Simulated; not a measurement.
# ZrGa2S2: from a guess to a relaxed structure, part 2 of 2

Where does this trial cell of ZrGa2S2 go when cell and atoms are let free?

DFT PBE, scalar-relativistic, plane waves, PAW. Earlier steps stand in the parts before.

## Step 4: Spin check on a coarse mesh

Input file input.yaml:

```yaml
crystal:
  lattice:
    - [5.0553487901, 0.0, 0.0]
    - [0.0, 5.0553487901, 0.0]
    - [0.0, 0.0, 5.4126595732]
  atoms:
    - { symbol: Zr, position: [0.0, 0.0, 0.0], spin: 1.0 }
    - { symbol: Ga, position: [0.5, 0.5, 0.2511176722] }
    - { symbol: Ga, position: [0.5, 0.5, 0.7488823278] }
    - { symbol: S, position: [0.5, 0.0, 0.0] }
    - { symbol: S, position: [0.0, 0.5, 0.0] }
basis:
  ecutwfc: 420
kpoints:
  mp_grid: { grid: [4, 4, 4] }
hamiltonian:
  xc: pbe
scf:
  occupations: { method: gaussian, width: 0.1 }
  lower_state_search: "off"
output:
  forces: true
  stress: true
  eigenvalues: true
  populations: true
magnetization:
  spin_polarized: true
```

The run is started by

```
$ dft run input.yaml --threads 1 --pin off --max-ram 2560MiB --backend cpu --events-out ev --progress --plain --runs-dir out
```

What it wrote (excerpt; [...] marks lines left out):

```text
[...]
SCF converged after 16 iterations
Magnetization: 1.0116 μB (25.5058 up, 24.4942 down)
Absolute magnetization: 1.0885 μB (∫|ρ↑−ρ↓|, with the PAW one-centre terms)
Spin contamination: 0.0142 ħ² per cell (⟨S²⟩ above its minimum at these occupations)
Per-site moments (μB) at R_I (Å): [(0.39370581753347544, 1.042665687958125), (0.007686125484863811, 1.1113701341877509), (0.0076861254848638386, 1.1113701341877509), (-0.014567152855968468, 1.042665687958125), (-0.014567152855968135, 1.042665687958125)]
Free energy (F): -13555.479375 eV
[...]
E sigma→0 (E₀):  -13555.476039 eV
Entropy (-TS):   -0.006672 eV (-1.334 meV/atom)
Fermi energy:    6.379582 eV
[...]
--- Forces (eV/Å), atoms counted from 1 ---
  atom   1  Zr    -0.00000000    -0.00000000     0.00000000
  atom   2  Ga     0.00000000     0.00000000    -0.09743364
  atom   3  Ga     0.00000000     0.00000000     0.09743364
  atom   4  S     -0.00000000    -0.00000000     0.00000000
  atom   5  S      0.00000000     0.00000000     0.00000000
[...]
--- Stress (GPa, compression-positive) ---
        0.595163       0.000000       0.000000
        0.000000       0.595163       0.000000
        0.000000       0.000000       0.073599
  P = ⅓ Tr σ = 0.4213 GPa (4.213 kbar)
--- Band table (eV; the first three rows and the last of 36) ---
[...]
--- Löwdin populations: 5 sites ---
  site symbol       q [e]    m [muB]
     0     Zr     11.3725     0.9568
     1     Ga     13.0048     0.0429
     2     Ga     13.0048     0.0429
     3      S      6.2176    -0.0300
     4      S      6.2176    -0.0300
  spilling = 0.003653 (of n_electrons = 50.000000)
```

Wall time 14 s (1 thread of Arm Neoverse V2, shared host); peak memory 0.46 GiB.

Per atom:

```tsv
atom	moment in the atom's sphere (μB)	Löwdin electrons
Zr1	0.39	11.37
Ga2	0.01	13.00
Ga3	0.01	13.00
S4	-0.01	6.22
S5	-0.01	6.22
```

The Löwdin counts miss 0.18 of the 50 electrons, which the atomic orbitals do not span, so they are no charges.

The same cell is solved with trial moments on Zr. The largest site moment that stays is 0.39 μB and the cell's total 1.01 μB. The workflow keeps spin only above 0.25 μB on a site, so spin is kept from here on.

## Step 5: Final relaxation

The end of the coarse run is made exact in the group found at a tolerance of 0.06 Å and reduced to its primitive cell.

Edit input.yaml of step 4 so:

```diff
@@ -6,3 +6,3 @@
   atoms:
-    - { symbol: Zr, position: [0.0, 0.0, 0.0], spin: 1.0 }
+    - { symbol: Zr, position: [0.0, 0.0, 0.0], spin: 0.43 }
     - { symbol: Ga, position: [0.5, 0.5, 0.2511176722] }
@@ -14,3 +14,3 @@
 kpoints:
-  mp_grid: { grid: [4, 4, 4] }
+  mp_grid: { grid: [8, 8, 8] }
 hamiltonian:
@@ -19,3 +19,2 @@
   occupations: { method: gaussian, width: 0.1 }
-  lower_state_search: "off"
 output:
@@ -27 +26,6 @@
   spin_polarized: true
+relax:
+  adjacent_minimum: "off"
+  f_tol: 0.01
+  max_steps: 80
+  cell: { stress_tol: 0.05 }
```

The run is started by

```
$ dft run input.yaml --threads 1 --pin off --max-ram 2560MiB --backend cpu --events-out ev --progress --plain --runs-dir out
```

What it wrote (excerpt; [...] marks lines left out):

```text
Warning: RAYON_NUM_THREADS=1 ignored (pool sized by the plan → 1); use --threads N
[...]
[... 5 set-up lines as earlier in the session ...]
[...]
Crystal: 5 atoms, lattice volume = 138.329 Å³
Basis set: ecut = 420 eV, 2639 PW (Γ), exchange–correlation on 72×72×80 points (8 copies of the dense FFT grid, shifted against one another)
Bands: 31, of which v1, the nominal top of the filled ones, is band 25 counted from 1 (24 counted from 0)
[... 1 set-up line as earlier in the session ...]
Space group: P4/mmm (ITA 123), of the structure as read, at distance tolerance 5.2e-5 Å
[...]
--- Relaxed structure (3 steps of the walk, 3 accepted, 1 SCFs on fresh bases) ---
  F+E_penalty+E_count = -13555.40937515 eV   max|allowed force component| = 7.651e-3 eV/Å   (the final SCF, on the basis selected at the relaxed cell)
  cell:  # Å, volume = 140.0974 Å³
    - [5.086564874246299, 2.3532277938497446e-35, 0.0]
    - [2.3532277938497446e-35, 5.086564874246299, 0.0]
    - [0.0, 0.0, 5.414780667469768]
  atoms:
    - { symbol: Zr, position: [1.0714746288518607e-36, -9.226587081779913e-37, 0.0] }
    - { symbol: Ga, position: [0.5, 0.5, 0.2477364182378567] }
    - { symbol: Ga, position: [0.5, 0.5, 0.7522635817621433] }
    - { symbol: S, position: [0.5, -1.2202905495257305e-36, 0.0] }
    - { symbol: S, position: [5.8335840904156874e-36, 0.5, 0.0] }
--- Löwdin populations: 5 sites ---
  site symbol       q [e]    m [muB]
     0     Zr     11.3645     1.3319
     1     Ga     12.9906     0.0598
     2     Ga     12.9906     0.0598
     3      S      6.2345    -0.0354
     4      S      6.2345    -0.0354
  spilling = 0.003707 (of n_electrons = 50.000000)
```

Run time: 3.1 min. Hardware: 1 thread of Arm Neoverse V2, shared host; peak memory 0.76 GiB.

Relaxation path:

| step | energy from step 1 (eV/cell) | largest force component (eV/Å) | pressure (GPa) | volume (Å³) |
| --- | --- | --- | --- | --- |
| 1 | 0.0000 | 0.1293 | 0.54 | 138.33 |
| 2 | -0.0062 | 0.0239 | -0.05 | 140.21 |
| 3 | -0.0063 | 0.0077 | 0.00 | 140.10 |
| 4 | -0.0065 | 0.0077 | 0.00 | 140.10 |

Step 1 is the start. Step 4 repeats the geometry before it on a plane-wave basis chosen anew for that cell, so its energy need not be comparable with the rows above.

|  | before | after | change |
| --- | --- | --- | --- |
| a (Å) | 5.055 | 5.087 | +0.6 % |
| b (Å) | 5.055 | 5.087 | +0.6 % |
| c (Å) | 5.413 | 5.415 | 0.0 % |
| volume (Å³/atom) | 27.67 | 28.02 | +1.3 % |
| shortest distance (Å) | 2.528 | 2.543 | +0.6 % |
| space group (0.01 Å) | P4/mmm | P4/mmm | same |

The run keeps the 16 symmetry operations of the start, so it could not have lowered the symmetry.

By site:

```tsv
atom	moment in the atom's sphere (μB)	Löwdin electrons
Zr1	0.58	11.36
Ga2	0.01	12.99
Ga3	0.01	12.99
S4	-0.01	6.23
S5	-0.01	6.23
```

The Löwdin counts miss 0.19 of the 50 electrons, which the atomic orbitals do not span, so they are no charges.

## Step 6: Outcome

What follows sums up all 2 parts. Changes of volume or cell count from the first structure of part 1.

```
                              quantity                                                                      value
symmetry at the end (tolerance 0.05 Å)                                               space group P4/mmm (No. 123)
                     conventional cell  a = 5.087 Å, b = 5.087 Å, c = 5.415 Å, α = 90.00°, β = 90.00°, γ = 90.00°
                                volume                                                              28.02 Å³/atom
              energy over the elements                                                              -0.28 eV/atom
                       gap on the mesh                                                               none (metal)
                          total moment                                                               1.43 μB/cell
```

**Reading.** The space group P4/mmm (No. 123) is kept, and the volume per atom grows by 20.8 % from the first guess. A negative formation energy is needed for stability but isn't enough; other structures and compounds were not set against it here. No finished test with a distortion of lower symmetry is shown, so the end may be a saddle point. Other magnetic orders were not searched.
